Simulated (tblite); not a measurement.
# C2H9B3FN: the cost of one run

Programs: tblite 0.8.0 and PySCF 2.14.0, with density-fitted response routines of our own. Each step states its level of theory. These are calculated values for one molecule in the gas phase, unless marked as measured. Atoms are numbered from 0 throughout.

## 1. The starting structure

16 atoms, charge 0, multiplicity 1; geometry from: force field or distance geometry start.

Bonds of the start (Å): B0–N1 1.49, N1–B2 1.51, B2–F3 1.45, N1–B4 1.50, B4–C5 1.60, B4–C6 1.58, B0–H7 1.19, B0–H8 1.18, B2–H9 1.18, C5–H10 1.12, C5–H11 1.10, C5–H12 1.11, C6–H13 1.10, C6–H14 1.11, C6–H15 1.12.

## 2. Relaxing the molecule with GFN2-xTB

Job settings and geometry (Å):

```
{"job": {"kind": "relax", "xc": "GFN2-xTB", "basis": "xTB"}, "charge": 0, "multiplicity": 1}
B      1.754200     0.965800    -0.860200
N      0.962100    -0.187100    -0.356100
B      1.654500    -1.067200     0.658500
F      0.913200    -2.209200     1.147100
B     -0.500000     0.033400    -0.128800
C     -1.486900    -1.014400    -0.834800
C     -1.118600     1.083900     0.868600
H      2.087800     0.926900    -1.997400
H      2.007600     1.874900    -0.158900
H      2.637300    -0.693100     1.189700
H     -0.895300    -1.962200    -0.935300
H     -1.771300    -0.601000    -1.818000
H     -2.350300    -1.184800    -0.165200
H     -0.980300     2.108400     0.481600
H     -0.702300     1.005600     1.898700
H     -2.219300     0.929200     0.999100
```

The run is started by

```
$ OMP_NUM_THREADS=1 python probes_run.py task.json out
```

The driver reads the jobs from task.json and runs them one after another.

Q: Estimate the wall time and peak memory of this first job on 1 thread of Intel Xeon at 2.50GHz, shared host.

About 2.5 s, with a peak of 0.18 GiB.
